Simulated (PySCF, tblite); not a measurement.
**C3H11BS2Si: geometry, infrared bands and NMR shifts**

What infrared bands and NMR shifts should C3H11BS2Si (`CB(C)SC[SiH2]S`) show?

The runs use tblite 0.8.0 and PySCF 2.14.0, with density-fitted response routines of our own; the level of theory stands in each step. All values are computed, except where a source is named. Atoms are numbered from 0 throughout.

**1. Starting geometry**

18 atoms, charge 0, multiplicity 1; geometry from: force field or distance geometry start.

Bonds of the start (Å): C0–B1 1.58, B1–C2 1.57, B1–S3 1.89, S3–C4 1.84, C4–Si5 1.88, Si5–S6 2.15, C0–H7 1.10, C0–H8 1.12, C0–H9 1.11, C2–H10 1.11, C2–H11 1.11, C2–H12 1.12, C4–H13 1.10, C4–H14 1.09, Si5–H15 1.47, Si5–H16 1.47, S6–H17 1.39.

**2. Geometry optimisation with GFN2-xTB**

The job: settings as JSON, then the geometry in Å.

```
{"job": {"kind": "relax", "xc": "GFN2-xTB", "basis": "xTB"}, "charge": 0, "multiplicity": 1}
C     -2.475800    -1.030500     0.362500
B     -1.630100     0.246100    -0.035000
C     -2.144000     1.725400     0.083300
S      0.030700    -0.096400    -0.878600
C      1.184200    -0.931400     0.285000
Si     2.897800    -0.571500    -0.395300
S      3.334300     1.457700     0.181000
H     -3.283400    -0.814400     1.081500
H     -1.771900    -1.756500     0.834100
H     -2.837000    -1.521100    -0.569700
H     -2.925100     1.784500     0.873700
H     -1.294800     2.390000     0.347400
H     -2.559200     2.118100    -0.874200
H      1.097800    -0.527200     1.304800
H      0.978500    -1.998400     0.347500
H      2.775400    -0.624500    -1.855200
H      3.901700    -1.516700     0.102100
H      4.712100     1.673100     0.168900
```

Launch:

```console
$ OMP_NUM_THREADS=1 python probes_run.py task.json out
```

The driver reads the jobs from task.json and runs them one after another.

What it wrote:

```text
step      E/eV     max force
  0    -584.67151    1.305
  1    -584.78075    0.877
  2    -584.85522    0.512
  3    -584.87938    0.545
  4    -584.92366    0.442
  5    -584.94367    0.420
  6    -584.98643    0.440
  7    -585.00896    0.379
  8    -585.02915    0.349
  9    -585.04110    0.341
 10    -585.05545    0.296
 11    -585.06670    0.260
 12    -585.07269    0.183
 13    -585.07730    0.205
 14    -585.08343    0.235
 15    -585.09145    0.286
 16    -585.10115    0.253
 17    -585.11065    0.226
 18    -585.11957    0.229
 19    -585.13024    0.263
 20    -585.14580    0.376
 21    -585.16670    0.447
 22    -585.19161    0.417
 23    -585.21937    0.427
 24    -585.24806    0.440
 25    -585.27333    0.401
 26    -585.29410    0.356
 27    -585.31055    0.295
 28    -585.32313    0.329
 29    -585.32177    0.526
 30    -585.34043    0.223
 31    -585.34786    0.243
 32    -585.35871    0.236
 33    -585.36405    0.212
 34    -585.36841    0.112
 35    -585.37083    0.113
 36    -585.37305    0.128
 37    -585.37550    0.154
 38    -585.37774    0.128
 39    -585.37960    0.106
 40    -585.38151    0.112
 41    -585.38394    0.156
 42    -585.38674    0.181
 43    -585.38920    0.115
 44    -585.39066    0.085
 45    -585.39155    0.076
 46    -585.39250    0.092
 47    -585.39357    0.076
 48    -585.39448    0.071
 49    -585.39508    0.051
 50    -585.39548    0.058
 51    -585.39590    0.047
 52    -585.39648    0.067
 53    -585.39729    0.076
 54    -585.39819    0.060
 55    -585.39893    0.059
 56    -585.39951    0.062
 57    -585.40014    0.066
 58    -585.40099    0.087
 59    -585.40206    0.084
 60    -585.40327    0.069
 61    -585.40464    0.082
 62    -585.40628    0.086
 63    -585.40813    0.109
 64    -585.40975    0.091
 65    -585.41096    0.077
 66    -585.41206    0.086
 67    -585.41349    0.111
 68    -585.41553    0.123
 69    -585.41793    0.124
 70    -585.42040    0.118
 71    -585.42305    0.121
 72    -585.42621    0.174
 73    -585.42950    0.155
 74    -585.43156    0.120
 75    -585.42977    0.213
 76    -585.43325    0.077
 77    -585.43378    0.074
 78    -585.43648    0.087
 79    -585.43770    0.085
 80    -585.43881    0.062
 81    -585.43933    0.051
 82    -585.43997    0.049
 83    -585.44061    0.065
 84    -585.44122    0.072
 85    -585.44168    0.058
 86    -585.44208    0.047
 87    -585.44250    0.049
 88    -585.44299    0.065
 89    -585.44361    0.078
 90    -585.44427    0.065
 91    -585.44482    0.049
 92    -585.44518    0.045
 93    -585.44543    0.067
 94    -585.44570    0.048
 95    -585.44616    0.038
 96    -585.44648    0.042
 97    -585.44695    0.042
 98    -585.44737    0.044
 99    -585.44777    0.041
100    -585.44809    0.050
101    -585.44840    0.053
102    -585.44873    0.051
103    -585.44909    0.053
104    -585.44952    0.055
105    -585.45006    0.055
106    -585.45070    0.054
107    -585.45128    0.044
108    -585.45167    0.041
109    -585.45192    0.042
110    -585.45210    0.039
111    -585.45230    0.052
112    -585.45257    0.049
113    -585.45292    0.046
114    -585.45330    0.066
115    -585.45369    0.069
116    -585.45419    0.052
117    -585.45465    0.045
118    -585.45512    0.049
119    -585.45561    0.059
120    -585.45625    0.087
121    -585.45697    0.069
122    -585.45805    0.071
123    -585.45903    0.067
124    -585.45933    0.045
125    -585.45968    0.046
126    -585.46005    0.063
127    -585.46047    0.070
128    -585.46091    0.090
129    -585.46164    0.083
130    -585.46272    0.056
131    -585.46374    0.089
132    -585.46520    0.097
133    -585.46647    0.113
134    -585.46807    0.077
135    -585.46922    0.125
136    -585.47039    0.078
137    -585.47140    0.100
138    -585.47276    0.100
139    -585.47406    0.086
140    -585.47422    0.184
141    -585.47551    0.137
142    -585.47712    0.069
143    -585.47796    0.113
144    -585.47897    0.085
145    -585.48019    0.068
146    -585.48071    0.086
147    -585.48138    0.092
148    -585.48268    0.083
149    -585.48358    0.130
150    -585.48455    0.077
151    -585.48567    0.096
152    -585.48711    0.124
153    -585.48852    0.065
154    -585.48929    0.066
155    -585.48991    0.075
156    -585.49045    0.095
157    -585.49137    0.064
158    -585.49230    0.072
159    -585.49325    0.064
160    -585.49411    0.088
161    -585.49520    0.091
162    -585.49649    0.141
163    -585.49855    0.132
164    -585.50060    0.083
165    -585.50229    0.127
166    -585.50435    0.138
167    -585.50715    0.167
168    -585.51074    0.150
169    -585.51276    0.189
170    -585.51428    0.118
171    -585.51558    0.075
172    -585.51645    0.116
173    -585.51712    0.082
174    -585.51766    0.046
175    -585.51803    0.045
176    -585.51852    0.065
177    -585.51922    0.055
178    -585.51992    0.063
179    -585.52091    0.078
180    -585.52161    0.063
181    -585.52205    0.060
182    -585.52249    0.043
183    -585.52282    0.039
184    -585.52334    0.049
185    -585.52389    0.049
186    -585.52477    0.057
187    -585.52583    0.076
188    -585.52713    0.090
189    -585.52847    0.080
190    -585.52979    0.099
191    -585.53127    0.100
192    -585.53294    0.084
193    -585.53584    0.097
194    -585.53841    0.129
195    -585.54215    0.158
196    -585.54605    0.148
197    -585.54361    0.311
198    -585.55197    0.280
199    -585.55075    0.237
200    -585.55593    0.074
201    -585.55714    0.246
202    -585.55925    0.122
203    -585.56099    0.065
204    -585.56217    0.083
205    -585.56295    0.092
206    -585.56394    0.088
207    -585.56453    0.086
208    -585.56487    0.042
209    -585.56525    0.053
210    -585.56582    0.063
211    -585.56605    0.053
212    -585.56630    0.033
213    -585.56644    0.028
214    -585.56658    0.026
215    -585.56672    0.021
216    -585.56684    0.022
217    -585.56693    0.019
218    -585.56698    0.022
219    -585.56702    0.015
220    -585.56706    0.013
221    -585.56708    0.013
222    -585.56711    0.013
223    -585.56715    0.017
224    -585.56720    0.017
225    -585.56725    0.018
226    -585.56730    0.016
227    -585.56733    0.014
228    -585.56738    0.017
229    -585.56742    0.013
230    -585.56748    0.014
231    -585.56753    0.017
232    -585.56760    0.016
233    -585.56767    0.019
234    -585.56775    0.021
235    -585.56782    0.018
236    -585.56787    0.013
237    -585.56791    0.014
238    -585.56796    0.015
239    -585.56802    0.016
240    -585.56809    0.016
241    -585.56815    0.013
242    -585.56819    0.012
243    -585.56821    0.009
```

Relaxation path: (not every step is listed)

| step | energy from step 0 (eV) | largest force (eV/Å) |
| --- | --- | --- |
| 0 | 0.0000 | 1.3053 |
| 1 | -0.1092 | 0.8768 |
| 2 | -0.1837 | 0.5124 |
| 3 | -0.2079 | 0.5452 |
| 4 | -0.2522 | 0.4421 |
| 5 | -0.2722 | 0.4202 |
| 6 | -0.3149 | 0.4397 |
| 7 | -0.3374 | 0.3795 |
| 8 | -0.3576 | 0.3486 |
| 31 | -0.6763 | 0.2426 |
| 54 | -0.7267 | 0.0596 |
| 77 | -0.7623 | 0.0741 |
| 100 | -0.7766 | 0.0504 |
| 123 | -0.7875 | 0.0669 |
| 146 | -0.8092 | 0.0860 |
| 169 | -0.8412 | 0.1892 |
| 192 | -0.8614 | 0.0844 |
| 215 | -0.8952 | 0.0210 |
| 238 | -0.8964 | 0.0146 |
| 239 | -0.8965 | 0.0162 |
| 240 | -0.8966 | 0.0158 |
| 241 | -0.8966 | 0.0127 |
| 242 | -0.8967 | 0.0124 |
| 243 | -0.8967 | 0.0094 |

Close pairs (by a distance rule), those that changed most:

| bond | before (Å) | after (Å) | change (Å) |
| --- | --- | --- | --- |
| B1–S3 | 1.894 | 1.781 | -0.113 |
| S6–H17 | 1.395 | 1.322 | -0.073 |
| C2–H12 | 1.115 | 1.089 | -0.026 |
| C0–H8 | 1.116 | 1.091 | -0.025 |
| C0–H9 | 1.114 | 1.091 | -0.023 |
| C2–H10 | 1.113 | 1.090 | -0.023 |
| C2–H11 | 1.110 | 1.088 | -0.022 |
| C0–H7 | 1.103 | 1.088 | -0.015 |

The end geometry stands in the next job.

**3. Harmonic vibrations with GFN2-xTB**

The job: settings as JSON, then the geometry in Å.

```
{"job": {"kind": "ir", "xc": "GFN2-xTB", "basis": "xTB"}, "charge": 0, "multiplicity": 1}
C     -1.863954    -0.675237     1.045960
B     -1.630318     0.422903    -0.067008
C     -2.828165     1.282523    -0.636630
S     -0.012755     0.761167    -0.730823
C      1.111892    -0.381534     0.161360
Si     2.884035    -0.029523    -0.399958
S      4.102790    -1.387458     0.745095
H     -2.909749    -0.760656     1.331956
H     -1.297957    -0.458599     1.952917
H     -1.536945    -1.662106     0.716275
H     -3.261441     1.901111     0.149578
H     -2.538520     1.944755    -1.449555
H     -3.635424     0.645632    -0.996072
H      0.984482    -0.215090     1.229043
H      0.805995    -1.400685    -0.067203
H      3.289221     1.330866    -0.064091
H      3.065784    -0.330995    -1.815596
H      5.262270    -0.980757     0.258456
```

What it wrote:

```text
mode    cm-1     km/mol
  1      29.1      4.26
  2      35.8      3.99
  3      64.2      3.72
  4      77.3      1.60
  5     117.8      1.16
  6     122.7      0.48
  7     152.0     19.60
  8     154.2     14.70
  9     182.5      1.74
 10     272.4      0.47
 11     310.2      1.46
 12     322.7      3.74
 13     453.3     47.62
 14     513.9     51.14
 15     560.4     10.78
 16     590.1      1.38
 17     665.2    109.69
 18     704.9    324.67
 19     720.0     22.08
 20     731.4     40.56
 21     761.6      5.61
 22     764.8    198.31
 23     801.9    124.71
 24     828.9      8.44
 25     863.8      0.55
 26     886.2    109.75
 27    1043.8     11.63
 28    1076.5    257.80
 29    1136.5     93.84
 30    1156.3      7.57
 31    1390.7     37.45
 32    1396.8      9.86
 33    1421.1      8.59
 34    1487.7      1.36
 35    1488.9      1.50
 36    1495.7      0.27
 37    1497.4      3.25
 38    2294.3    299.72
 39    2308.6     93.33
 40    2488.3     91.33
 41    2985.0     28.94
 42    2987.0      4.37
 43    2991.2     11.34
 44    2997.9     27.58
 45    3002.2     27.42
 46    3016.4     22.31
 47    3035.4      7.03
 48    3037.1     49.35
```

The strongest bands and the atoms that carry them (share of the mass-weighted mode):

| cm⁻¹ | km/mol | atoms |
| --- | --- | --- |
| 665 | 109.7 | H17 54 %, C4 12 % |
| 705 | 324.7 | H15 34 %, H16 31 %, C4 23 % |
| 765 | 198.3 | H15 46 %, H16 46 % |
| 802 | 124.7 | C4 50 %, Si5 26 % |
| 886 | 109.8 | B1 23 %, H10 15 %, H9 14 %, H8 12 % |
| 1076 | 257.8 | B1 54 %, H7 11 % |
| 1136 | 93.8 | B1 66 %, C0 10 % |
| 2294 | 299.7 | H16 51 %, H15 44 % |

**4. NMR shieldings: PBE0/pcSseg-1**

Same as in step 3 but for these lines:

```diff
@@ -1,2 +1,2 @@
-{"job": {"kind": "ir", "xc": "GFN2-xTB", "basis": "xTB"}, "charge": 0, "multiplicity": 1}
+{"job": {"kind": "nmr", "xc": "PBE0", "basis": "pcSseg-1"}, "charge": 0, "multiplicity": 1}
 C     -1.863954    -0.675237     1.045960
```

With the program's defaults for keys left out, this is: GIAO PBE0/pcSseg-1 NMR shielding, non-relativistic, gas phase.

What it wrote:

```text
coarse grid: 16040 points
cycle   1  E = -1230.9815966464  dE =  4.292e-01  |g| = 4.770e-01  |ddm| = 3.736e+00
cycle   2  E = -1230.9765814536  dE =  5.015e-03  |g| = 5.044e-01  |ddm| = 9.803e-01
cycle   3  E = -1231.0443151985  dE = -6.773e-02  |g| = 5.122e-02  |ddm| = 5.251e-01
cycle   4  E = -1231.0449339627  dE = -6.188e-04  |g| = 2.750e-02  |ddm| = 9.953e-02
cycle   5  E = -1231.0451431424  dE = -2.092e-04  |g| = 3.603e-03  |ddm| = 3.254e-02
cycle   6  E = -1231.0451457645  dE = -2.622e-06  |g| = 2.152e-03  |ddm| = 6.788e-03
final grid: 139344 points
cycle   7  E = -1231.0868209721  dE = -3.015e-05  |g| = 1.140e-02  |ddm| = 3.094e-02
cycle   8  E = -1231.0867996643  dE =  2.131e-05  |g| = 1.449e-02  |ddm| = 2.282e-02
cycle   9  E = -1231.0868529493  dE = -5.329e-05  |g| = 9.920e-04  |ddm| = 1.373e-02
cycle  10  E = -1231.0868532127  dE = -2.634e-07  |g| = 1.559e-04  |ddm| = 1.259e-03
cycle  11  E = -1231.0868532180  dE = -5.220e-09  |g| = 6.960e-05  |ddm| = 1.993e-04
cycle  12  E = -1231.0868532193  dE = -1.342e-09  |g| = 1.890e-05  |ddm| = 9.409e-05
cycle  13  E = -1231.0868532194  dE = -9.686e-11  |g| = 3.421e-06  |ddm| = 2.379e-05
converged SCF energy = -1231.0868532194

GIAO shielding tensors (ppm)
atom      isotropic    diamagn.    paramagn.     s11        s22        s33       span
  0 C      177.005     254.604     -77.598    160.923    183.563    186.530     25.607
  1 B       24.722     191.268    -166.546    -22.752    -16.074    112.994    135.745
  2 C      173.784     251.378     -77.594    155.898    177.257    188.196     32.298
  3 S      444.808    1061.390    -616.582    234.172    526.975    573.276    339.104
  4 C      171.276     259.068     -87.792    160.315    163.931    189.582     29.266
  5 Si     379.850     878.709    -498.859    361.802    364.080    413.668     51.866
  6 S      776.221    1056.011    -279.791    674.997    693.693    959.972    284.974
  7 H       30.559      30.377       0.183     26.044     29.130     36.503     10.459
  8 H       30.908      32.733      -1.824     25.785     31.069     35.871     10.086
  9 H       30.891      32.795      -1.904     25.776     31.084     35.812     10.036
 10 H       30.783      29.034       1.749     27.362     28.260     36.726      9.364
 11 H       30.751      30.911      -0.160     25.964     30.767     35.522      9.557
 12 H       30.734      29.064       1.670     26.947     28.635     36.621      9.673
 13 H       29.567      34.657      -5.090     23.217     30.810     34.672     11.455
 14 H       29.532      34.425      -4.893     23.354     30.349     34.892     11.538
 15 H       26.724      28.977      -2.253     22.255     26.218     31.699      9.444
 16 H       26.697      28.874      -2.176     22.194     26.128     31.770      9.577
 17 H       31.817      27.227       4.590     23.200     27.363     44.889     21.689
```

Run time: 99 s. Hardware: 1 thread of AMD EPYC, shared host; peak memory 0.86 GiB.

Shifts follow as δ = σ(reference) − σ, with reference shieldings (ppm) from runs at the same level and on the same kind of geometry: 1H TMS 31.72, 13C TMS 186.9, 29Si TMS 349.2, 11B BF3·OEt2 100.1, 33S CS2 504. The references are single molecules in the gas phase. Atoms listed in one row are averaged.

| atoms | environment | σ (ppm) | δ (ppm) | δ scaled to CDCl3 |
| --- | --- | --- | --- | --- |
| C4 | sp3 CH2 bonded to S and Si | 171.3 | 15.6 | 8.9 |
| C0, C2 | methyl carbon bonded to B | 175.4 | 11.5 | 9.3 |
| H15, H16 | hydrogen on a silicon bonded to C, S | 26.71 | 5.01 | – |
| H13, H14 | hydrogen on an sp3 CH2 bonded to S and Si | 29.55 | 2.17 | 2.15 |
| H7, H8, H9, H10, H11, H12 | hydrogen on a methyl carbon bonded to B | 30.77 | 0.95 | 1.00 |
| H17 | hydrogen on a sulfur bonded to Si | 31.82 | -0.10 | – |
| B1 | boron bonded to 2 C, S | 24.7 | 75.3 | – |
| S3 | sulfur bonded to C, B | 445 | 59 | – |
| S6 | sulfur bonded to Si, H | 776 | -272 | – |
| Si5 | silicon bonded to C, S, 2 H | 379.9 | -30.7 | – |

The scaled column applies a straight-line fit of computed shieldings to shifts measured in CDCl3, with any fitted terms for Cl, Br or S neighbours (root-mean-square error 0.16 ppm for H, 1.9 ppm for C).

Charges from the same density, by scheme (e):

| atoms | Mulliken | IAO | Hirshfeld | ESP fit |
| --- | --- | --- | --- | --- |
| C0, C2 | -0.51 | -0.57 | -0.20 | -0.72 |
| B1 | 0.36 | 0.13 | 0.15 | 0.61 |
| S3 | -0.16 | 0.11 | -0.01 | -0.33 |
| C4 | -0.65 | -0.63 | -0.16 | -0.16 |
| Si5 | 0.63 | 0.72 | 0.31 | 0.26 |
| S6 | -0.40 | -0.33 | -0.16 | -0.44 |

Mayer bond orders: C0–B1 1.03, B1–C2 1.06, B1–S3 1.23, S3–C4 1.00, C4–Si5 0.88, Si5–S6 1.01.

**5. Summary of results**

| quantity | value |
| --- | --- |
| strongest single infrared mode (GFN2-xTB) | 705 cm⁻¹, 325 km/mol |
| zero-point energy (GFN2-xTB) | 82.1 kcal/mol |
| 13C shifts against TMS (PBE0/pcSseg-1) | 15.6, 11.5 ppm |
| 1H shifts against TMS (PBE0/pcSseg-1) | 5.01, 2.17, 0.95, -0.10 ppm |
| 11B shifts against BF3·OEt2 (PBE0/pcSseg-1) | 75.3 ppm |
| 33S shifts against CS2 (PBE0/pcSseg-1) | 59, -272 ppm |
| 29Si shifts against TMS (PBE0/pcSseg-1) | -30.7 ppm |

**Reading.** Over 243 steps the energy fell by 0.897 eV; of the bonded pairs, B1–S3 changed most, 1.894 to 1.781 Å. No mode is imaginary among the 48: a minimum at this level. The strongest single mode, at 705 cm⁻¹, is spread over several atoms, H15, H16, C4 among them. GFN2-xTB is a fitted tight-binding method: band positions and strengths are rough. Its intensities can rank the bands wrongly. At PBE0/pcSseg-1: The widest tensor belongs to S3: span 339 ppm, with a paramagnetic part of -617 ppm.
